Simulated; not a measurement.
# Fe2TeO6: the cost of one run

Computed with an electronic-structure code (DFT PBE, scalar-relativistic, plane waves, PAW, unless a step's input says otherwise).

## Step 1: Starting point

It takes space group P4_2/mnm (No. 136, tetragonal). The conventional cell has a = 4.706 Å, b = 4.706 Å, c = 8.996 Å, α = 90.00°, β = 90.00°, γ = 90.00°. Around Fe (site symmetry 2mm) lie 6 O at 1.97 to 2.06 Å. Te (site symmetry mmm) has 6 O at 1.97 to 2.01 Å as nearest neighbours. Around O (site symmetry m2m) lie 2 Fe at 1.97 Å and 1 Te at 2.01 Å. Around O (site symmetry m) lie 1 Te at 1.97 Å and 2 Fe at 1.98 to 2.06 Å.

As a file:

```
Fe Te O
1.0
     4.70641    0.00000    0.00000
     0.00000    4.70641    0.00000
     0.00000    0.00000    8.99627
Fe Te O
4 2 12
Cartesian
  0.0000 0.0000 3.0305
  2.3532 2.3532 7.5287
  2.3532 2.3532 1.4676
  0.0000 0.0000 5.9657
  0.0000 0.0000 0.0000
  2.3532 2.3532 4.4981
  1.4230 1.4230 0.0000
  0.9303 3.7762 4.4981
  3.2835 3.2835 0.0000
  3.7762 0.9303 4.4981
  1.4551 1.4551 2.9923
  0.8981 3.8083 7.4904
  3.2513 3.2513 2.9923
  3.8083 0.8981 7.4904
  3.8083 0.8981 1.5058
  3.2513 3.2513 6.0040
  0.8981 3.8083 1.5058
  1.4551 1.4551 6.0040
```

An earlier run at PBE left this cell at 11.071 Å³/atom and 0.01 GPa (6×6×4 mesh).

## Step 2: Antiferromagnetic, in the cell as typed

File input.yaml:

```yaml
crystal:
  lattice:
    - [4.7064097561, 0.0, 0.0]
    - [0.0, 4.7064097561, 0.0]
    - [0.0, 0.0, 8.9962720421]
  atoms:
    - { symbol: Fe, position: [0.0, 0.0, 0.3368661243], spin: 4.0 }
    - { symbol: Fe, position: [0.5, 0.5, 0.8368661243], spin: 4.0 }
    - { symbol: Fe, position: [0.5, 0.5, 0.1631338757], spin: -4.0 }
    - { symbol: Fe, position: [0.0, 0.0, 0.6631338757], spin: -4.0 }
    - { symbol: Te, position: [0.0, 0.0, 0.0] }
    - { symbol: Te, position: [0.5, 0.5, 0.5] }
    - { symbol: O, position: [0.3023435642, 0.3023435642, 0.0] }
    - { symbol: O, position: [0.1976564358, 0.8023435642, 0.5] }
    - { symbol: O, position: [0.6976564358, 0.6976564358, 0.0] }
    - { symbol: O, position: [0.8023435642, 0.1976564358, 0.5] }
    - { symbol: O, position: [0.3091728199, 0.3091728199, 0.3326147546] }
    - { symbol: O, position: [0.1908271801, 0.8091728199, 0.8326147546] }
    - { symbol: O, position: [0.6908271801, 0.6908271801, 0.3326147546] }
    - { symbol: O, position: [0.8091728199, 0.1908271801, 0.8326147546] }
    - { symbol: O, position: [0.8091728199, 0.1908271801, 0.1673852454] }
    - { symbol: O, position: [0.6908271801, 0.6908271801, 0.6673852454] }
    - { symbol: O, position: [0.1908271801, 0.8091728199, 0.1673852454] }
    - { symbol: O, position: [0.3091728199, 0.3091728199, 0.6673852454] }
basis:
  ecutwfc: 420
  ecutrho_ratio: 4
kpoints:
  mp_grid: { grid: [6, 6, 4] }
hamiltonian:
  xc: pbe
scf:
  occupations: { method: gaussian, width: 0.05 }
  lower_state_search: "off"
output:
  forces: true
  stress: true
  eigenvalues: true
  populations: true
magnetization:
  spin_polarized: true
```

Run with:

```console
dft run input.yaml --threads 4 --pin off --max-ram 10240MiB --backend cpu --events-out ev --progress --plain --runs-dir out
```

Q: Estimate wall time and peak memory on 4 threads of Arm Neoverse V1, shared host.

About 68 s, with a peak of 1.3 GiB.
